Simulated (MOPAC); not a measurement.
# PM7 (COSMO toluene) run of [C4N4O2Tc]3− (trans-[TcO2(CN)4]3-), part 2 of 2

MOPAC 23.2.5.

**3. The distorted shape, same level**

c4n4o2tc.mop

```
UHF BONDS LOCALIZE EPS=2.37 CHARGE=-3 BONDS 1SCF TRIPLET PM7 THREADS=1 AUX(PRECISION=6)
properties of C4N4O2Tc
N#[C][Tc-3](=[O])(=[O])([C]#N)([C]#N)[C]#N
Tc     0.154702 1     0.032372 1    -0.065382 1
O      0.244186 1     0.207000 1     1.876041 1
O      0.240263 1     0.122319 1    -1.756822 1
C      2.143114 1    -0.168659 1    -0.088459 1
N      3.294021 1    -0.416813 1    -0.035798 1
C     -1.979924 1    -0.137640 1     0.004946 1
N     -3.134667 1    -0.179880 1     0.018490 1
C     -0.159150 1     2.199919 1     0.054186 1
N     -0.339711 1     3.295518 1    -0.051845 1
C     -0.093021 1    -2.004534 1    -0.015795 1
N     -0.203266 1    -3.205904 1     0.052984 1
```

Started as:

```sh
$ mopac c4n4o2tc.mop
```

c4n4o2tc.out:

```text
MOPAC v23.2.5
PM7 CALCULATION RESULTS

 *  PM7        - The PM7 Hamiltonian to be used
 *  TRIPLET    - SPIN STATE DEFINED AS A TRIPLET
 *  UHF        - UNRESTRICTED HARTREE-FOCK CALCULATION
 *
 *
 *
 *                 CHARGE ON SYSTEM = -3
 *
 *
 *
 *  EPS=2.37   - USE COSMO IMPLICIT SOLVATION MODEL
 *  1SCF       - DO 1 SCF AND THEN STOP
 *  THREADS=1  - MULTI-THREADING NOT USED
 *  AUX        - OUTPUT AUXILIARY INFORMATION
 *  BONDS      - FINAL BOND-ORDER MATRIX TO BE PRINTED
 *  LOCALIZE   - LOCALIZED ORBITALS TO BE PRINTED
UHF BONDS LOCALIZE EPS=2.37 CHARGE=-3 BONDS 1SCF TRIPLET PM7 THREADS=1 AUX(PRECISION=6)
 properties of C4N4O2Tc
 N#[C][Tc-3](=[O])(=[O])([C]#N)([C]#N)[C]#N
   ATOM   CHEMICAL          X               Y               Z
  NUMBER   SYMBOL      (ANGSTROMS)     (ANGSTROMS)     (ANGSTROMS)

     1      Tc          0.15470200  *   0.03237200  *  -0.06538200  *
     2       O          0.24418600  *   0.20700000  *   1.87604100  *
     3       O          0.24026300  *   0.12231900  *  -1.75682200  *
[... 7 lines of this table left out ...]
    11       N         -0.20326600  *  -3.20590400  *   0.05298400  *

          CARTESIAN COORDINATES

    NO.       ATOM           X           Y           Z

     1        Tc          0.1547      0.0324     -0.0654
     2         O          0.2442      0.2070      1.8760
     3         O          0.2403      0.1223     -1.7568
[... 7 lines of this table left out ...]
    11         N         -0.2033     -3.2059      0.0530

           Empirical Formula: C4 N4 O2 Tc  =    11 atoms

      MOLECULAR POINT GROUP   :   Cs

 TRIPLET STATE CALCULATION

          UHF CALCULATION, NO. OF ALPHA ELECTRONS =   30
                           NO. OF BETA  ELECTRONS =   28

 -------------------------------------------------------------------------------
 UHF BONDS LOCALIZE EPS=2.37 CHARGE=-3 BONDS 1SCF TRIPLET PM7 THREADS=1 AUX(PRECISION=6)
 properties of C4N4O2Tc
 N#[C][Tc-3](=[O])(=[O])([C]#N)([C]#N)[C]#N

     1SCF WAS SPECIFIED, SO BFGS WAS NOT USED
     SCF FIELD WAS ACHIEVED

                              PM7 CALCULATION

          FINAL HEAT OF FORMATION =        -59.13657 KCAL/MOL =    -247.42740 KJ/MOL
          VAN DER WAALS AREA      =        191.69 SQUARE ANGSTROMS

          DIELECTRIC ENERGY       =         -8.60336 EV
          COSMO AREA              =        191.69 SQUARE ANGSTROMS
          COSMO VOLUME            =        193.48 CUBIC ANGSTROMS

          IONIZATION POTENTIAL    =          1.609376 EV
          ALPHA SOMO LUMO (EV)    =         -1.609  5.799
          BETA  SOMO LUMO (EV)    =         -2.539  5.923
          NO. OF ALPHA ELECTRONS  =         30
          NO. OF BETA  ELECTRONS  =         28
          MOLECULAR WEIGHT        =        234.9758         POINT GROUP:  Cs

          MOLECULAR DIMENSIONS (Angstroms)

            Atom       Atom       Distance
            N    11    N     9     6.50370
            N     7    N     5     6.42258
            O     2    O     3     3.63365

          SCF CALCULATIONS        =          2

          WALL-CLOCK TIME         =      0.625 SECONDS
          COMPUTATION TIME        =      0.604 SECONDS

   ATOM   CHEMICAL          X               Y               Z
  NUMBER   SYMBOL      (ANGSTROMS)     (ANGSTROMS)     (ANGSTROMS)

     1      Tc          0.15470200  *   0.03237200  *  -0.06538200  *
     2       O          0.24418600  *   0.20700000  *   1.87604100  *
     3       O          0.24026300  *   0.12231900  *  -1.75682200  *
[... 7 lines of this table left out ...]
    11       N         -0.20326600  *  -3.20590400  *   0.05298400  *

                             CARTESIAN COORDINATES

   1   Tc        0.154702000     0.032372000    -0.065382000
   2    O        0.244186000     0.207000000     1.876041000
   3    O        0.240263000     0.122319000    -1.756822000
[... 7 lines of this table left out ...]
  11    N       -0.203266000    -3.205904000     0.052984000

           Empirical Formula: C4 N4 O2 Tc  =    11 atoms

      MOLECULAR POINT GROUP   :   Cs

          ALPHA EIGENVALUES
 -29.40420 -28.89753 -28.71173 -28.14543 -19.12366 -15.21143 -12.92978 -12.23387
 -11.59267 -10.66528  -7.97863  -7.65474  -7.63723  -7.49548  -7.44853  -7.36818
  -7.32227  -7.02951  -7.01648  -6.84148  -6.72755  -6.25883  -5.72327  -5.03577
  -4.74316  -4.41196  -3.31065  -2.84109  -2.45951  -1.60938   5.79921   5.95521
   7.15677   7.34280   7.43783   7.61064   7.70236   7.89226   7.93997   8.39549
   8.49600  11.83236  12.03276  12.36608  12.87751  14.85253  22.95424  23.22731
  24.59418

           BETA EIGENVALUES
 -29.38459 -28.87332 -28.64394 -28.08324 -18.88083 -15.10865 -12.99602 -12.26750
 -11.62254 -10.66092  -7.92467  -7.60706  -7.57492  -7.46497  -7.40316  -7.32243
  -7.30019  -7.00389  -6.97667  -6.75608  -6.64787  -6.23315  -5.65060  -4.78142
  -4.49653  -4.37477  -2.67020  -2.53918   5.92275   6.56003   6.62860   6.99846
   7.38121   7.55103   7.64583   7.66943   7.91562   8.01409   8.40084   8.42418
   8.63213  11.87986  12.05969  12.39978  12.90051  15.59628  23.31894  23.57399
  24.84381

              NET ATOMIC CHARGES AND DIPOLE CONTRIBUTIONS

  ATOM NO.   TYPE          CHARGE      No. of ELECS.   s-Pop       p-Pop       d-Pop
    1         Tc           2.494865        4.5051     0.62438     0.62803     3.25273
    2          O          -1.451074        7.4511     1.97485     5.47622
    3          O          -1.252067        7.2521     1.93950     5.31256
[... 7 lines of this table left out ...]
   11          N          -0.654023        5.6540     1.85178     3.80224
 DIPOLE           X         Y         Z       TOTAL
 POINT-CHG.     1.555    -0.711    -3.573     3.961
 HYBRID        -0.590     0.138     0.344     0.696
 SUM            0.965    -0.573    -3.230     3.419

          ATOMIC ORBITAL ELECTRON POPULATIONS

     Atom    s        px        py        pz      x^2-y^2     xz        z^2       yz        xy
    1 Tc   0.62438   0.20488   0.18787   0.23529   0.33590   0.52537   0.54770   0.85139   0.99236
    2  O   1.97485   1.91779   1.94320   1.61523
    3  O   1.93950   1.82338   1.87424   1.61494
[... 7 lines of this table left out ...]
   11  N   1.85178   1.24847   1.29661   1.25716

                    (SZ)    =    1.000000
                    (S**2)  =    2.017878

          ATOMIC ORBITAL SPIN POPULATIONS

    Atom   Total    s     px     py     pz   x^2-y^2  xz     z^2    yz     xy
         Atomic
    1 Tc  2.0581  0.026  0.004  0.004  0.004  0.041  0.311  0.052  0.650  0.965
    2  O -0.0249 -0.000 -0.009  0.012 -0.028
    3  O  0.0153  0.000 -0.007  0.039 -0.016
[... 7 lines of this table left out ...]
   11  N  0.0340  0.001  0.020 -0.002  0.015

          BONDING CONTRIBUTION OF EACH ALPHA M.O.

  0.6257  0.6044  0.5936  0.5697  0.4634  0.2985  0.1484  0.3904  0.3356  0.3233
  0.4753  0.9160  0.8027  0.8062  0.8483  0.8894  0.9242  0.8595  0.8530  0.6733
  0.6827  0.5468  0.5461  0.1663  0.4526  0.5048  0.0839  0.0316  0.1742  0.0213
 -0.6528 -0.6114 -0.9626 -0.9424 -0.9527 -0.9239 -0.9042 -0.9386 -0.9237 -0.9442
 -0.9365 -0.9737 -0.9644 -0.9661 -0.9592 -0.9508 -0.3395 -0.3648 -0.4000

          BONDING CONTRIBUTION OF EACH BETA  M.O.

  0.6265  0.6055  0.5966  0.5726  0.4384  0.2804  0.1477  0.3670  0.3122  0.3009
  0.4681  0.8169  0.9490  0.8074  0.8668  0.9149  0.9212  0.7999  0.9108  0.7162
  0.6459  0.5514  0.5154  0.4181  0.3798  0.3707  0.1274  0.0969 -0.2920 -0.5389
 -0.5096 -0.6756 -0.8656 -0.8690 -0.7205 -0.8905 -0.8993 -0.8140 -0.8561 -0.9152
 -0.8315 -0.9693 -0.9647 -0.9639 -0.9588 -0.9112 -0.3335 -0.3522 -0.3930

            (VALENCIES)   BOND ORDERS

     1 Tc     (5.814)     3  O 1.114     2  O 0.814     4  C 0.577    10  C 0.525     6  C 0.462     8  C 0.443
                         11  N 0.018     5  N 0.017     7  N 0.016     9  N 0.016

[... 18 lines of this table left out ...]
    11  N     (2.855)    10  C 2.862     1 Tc 0.018

          NUMBER OF ITERATIONS =  17
          LOCALIZATION VALUE =  22.022999981

  NUMBER OF CENTERS  LMO ENERGY     COMPOSITION OF ORBITALS
                                    (AS PERCENT OF THE LMO)

   1    1.9563        -21.02278   N  9 58.82   C  8 40.64
   2    1.9657        -20.53834   N  7 58.15   C  6 41.29
   3    1.9706        -20.11707   N  5 57.69   C  4 41.78
[... 26 lines of this table left out ...]
  30    1.0194         -2.62107   TC 1 99.04

                     LOCALIZED ORBITALS

    ROOT NO.    1           2           3           4           5           6

           -21.02278   -20.53834   -20.11707   -19.43961   -16.74742   -16.50225

  S Tc   1   0.02821    -0.02566     0.02198    -0.02663     0.01557     0.01624
[... 57 lines of this table left out ...]
 PZ  N  11   0.00014     0.00056    -0.00001    -0.06359     0.02093     0.00011

    ROOT NO.    7           8           9          10          11          12

           -16.13807   -15.59245   -13.73658   -12.27929   -12.07629   -11.76572

  S Tc   1   0.01597     0.01872     0.05143     0.04476     0.26462     0.24450
[... 57 lines of this table left out ...]
 PZ  N  11  -0.00043    -0.00006    -0.00273     0.00240    -0.00020    -0.00123

    ROOT NO.   13          14          15          16          17          18

           -10.95164   -10.79042    -9.96594    -7.70683    -7.44069    -7.43318

  S Tc   1   0.19946     0.22774     0.23388    -0.00233    -0.00447     0.00345
[... 57 lines of this table left out ...]
 PZ  N  11   0.01403    -0.00291    -0.00006    -0.00130     0.00043     0.00176

    ROOT NO.   19          20          21          22          23          24

            -7.42947    -7.30828    -7.28474    -7.08084    -7.00244    -6.29680

  S Tc   1  -0.00247     0.00104     0.00110     0.00077     0.00195    -0.19931
[... 57 lines of this table left out ...]
 PZ  N  11   0.00001    -0.00114    -0.00430    -0.04015     0.79215     0.02018

    ROOT NO.   25          26          27          28          29          30

            -4.98027    -4.65861    -3.49498    -2.73521    -2.69203    -2.62107

  S Tc   1  -0.01782     0.00885     0.00516    -0.01022     0.00539    -0.01130
[... 57 lines of this table left out ...]
 PZ  N  11  -0.01715    -0.00055     0.00150     0.01625     0.00401     0.03590

          BONDING CONTRIBUTION OF EACH ALPHA M.O.

  0.9742  0.9789  0.9810  0.9834  0.0061  0.0063  0.0068  0.0078  0.0223  0.0141
  0.5821  0.5379  0.6771  0.4824  0.4706  0.9307  0.9317  0.9390  0.9402  0.9227
  0.9383  0.9247  0.9224  0.6569  0.4308  0.0298  0.0507  0.2207  0.0123  0.0294
 -0.6528 -0.6114 -0.9626 -0.9424 -0.9527 -0.9239 -0.9042 -0.9386 -0.9237 -0.9442
 -0.9365 -0.9737 -0.9644 -0.9661 -0.9592 -0.9508 -0.3395 -0.3648 -0.4000

           LOCALIZED BETA MOLECULAR ORBITALS

          NUMBER OF ITERATIONS =  16
          LOCALIZATION VALUE =  20.125003253

  NUMBER OF CENTERS  LMO ENERGY     COMPOSITION OF ORBITALS
                                    (AS PERCENT OF THE LMO)

   1    1.9496        -21.02396   N  9 59.00   C  8 40.59
   2    1.9610        -20.60095   N  7 58.27   C  6 41.27
   3    1.9677        -19.74973   N  5 57.69   C  4 41.88
[... 24 lines of this table left out ...]
  28    1.0635         -2.69345   O  2 96.93   TC 1  2.78

                     LOCALIZED ORBITALS

    ROOT NO.    1           2           3           4           5           6

           -21.02396   -20.60095   -19.74973   -19.44420   -16.62208   -16.36058

  S Tc   1   0.02416    -0.02340     0.01973    -0.02365     0.01382     0.01457
[... 57 lines of this table left out ...]
 PZ  N  11   0.00028     0.00028    -0.00026    -0.08350     0.01995     0.00007

    ROOT NO.    7           8           9          10          11          12

           -16.08488   -15.52826   -13.49699   -12.28665   -12.00736   -11.71304

  S Tc   1   0.01462     0.01573     0.04772     0.04045     0.25165     0.23216
[... 57 lines of this table left out ...]
 PZ  N  11  -0.00022     0.00014    -0.00240     0.00204    -0.00045    -0.00127

    ROOT NO.   13          14          15          16          17          18

           -11.09712   -10.76277    -9.92145    -7.73047    -7.73016    -7.42460

  S Tc   1   0.20168     0.21899     0.21777    -0.00324    -0.00197    -0.00070
[... 57 lines of this table left out ...]
 PZ  N  11   0.01433    -0.00192     0.00062    -0.00045     0.00047    -0.00001

    ROOT NO.   19          20          21          22          23          24

            -7.37910    -7.33527    -7.27816    -7.03278    -7.00113    -6.43012

  S Tc   1   0.00409     0.00159     0.00023     0.00170     0.00117    -0.19752
[... 57 lines of this table left out ...]
 PZ  N  11   0.00086    -0.00249    -0.00408     0.05031     0.78078     0.02006

    ROOT NO.   25          26          27          28

            -4.97625    -4.72462    -2.81317    -2.69345

  S Tc   1  -0.00580     0.01086    -0.00225     0.00312
[... 57 lines of this table left out ...]
 PZ  N  11  -0.01632    -0.01434     0.01366     0.01447

          BONDING CONTRIBUTION OF EACH BETA  M.O.

  0.9719  0.9775  0.9807  0.9823  0.0047  0.0048  0.0054  0.0055  0.0197  0.0121
  0.5352  0.4927  0.6477  0.4470  0.4149  0.9355  0.9642  0.9495  0.9488  0.9377
  0.9429  0.9493  0.9409  0.5957  0.3170  0.2827  0.1459  0.1120 -0.2920 -0.5389
 -0.5096 -0.6756 -0.8656 -0.8690 -0.7205 -0.8905 -0.8993 -0.8140 -0.8561 -0.9152
 -0.8315 -0.9693 -0.9647 -0.9639 -0.9588 -0.9112 -0.3335 -0.3522 -0.3930

 *                    *
 * JOB ENDED NORMALLY *
 *                    *

 TOTAL JOB TIME:             0.64 SECONDS

 == MOPAC DONE ==
```

It took 0.66 s on 1 thread of Arm Neoverse N1, shared host.

Atomic charges (e):

| atom | program's own |
| --- | --- |
| Tc1 | +2.495 |
| O2 | -1.451 |
| O3 | -1.252 |
| C4 | -0.026 |
| N5 | -0.634 |
| C6 | -0.076 |
| N7 | -0.639 |
| C8 | -0.063 |
| N9 | -0.666 |
| C10 | -0.034 |
| N11 | -0.654 |

**4. What came out**

What follows sums up all 2 parts.

At PM7 (COSMO toluene):

| quantity | value |
| --- | --- |
| first shape: HOMO energy (over α and β) | -1.78 eV |
| first shape: LUMO energy (over α and β) | 5.59 eV |
| first shape: heat of formation | -78.7 kcal/mol |
| first shape: ⟨S²⟩ | 2.021 |
| distorted shape: HOMO energy (over α and β) | -1.61 eV |
| distorted shape: LUMO energy (over α and β) | 5.80 eV |
| distorted shape: heat of formation | -59.1 kcal/mol |
| distorted shape: ⟨S²⟩ | 2.018 |
| energy change with the atoms displaced | 0.849 eV |

With the atoms displaced the energy rises by 0.85 eV (82.0 kJ/mol). The first shape isn't relaxed at this level, so the change isn't measured from a minimum.
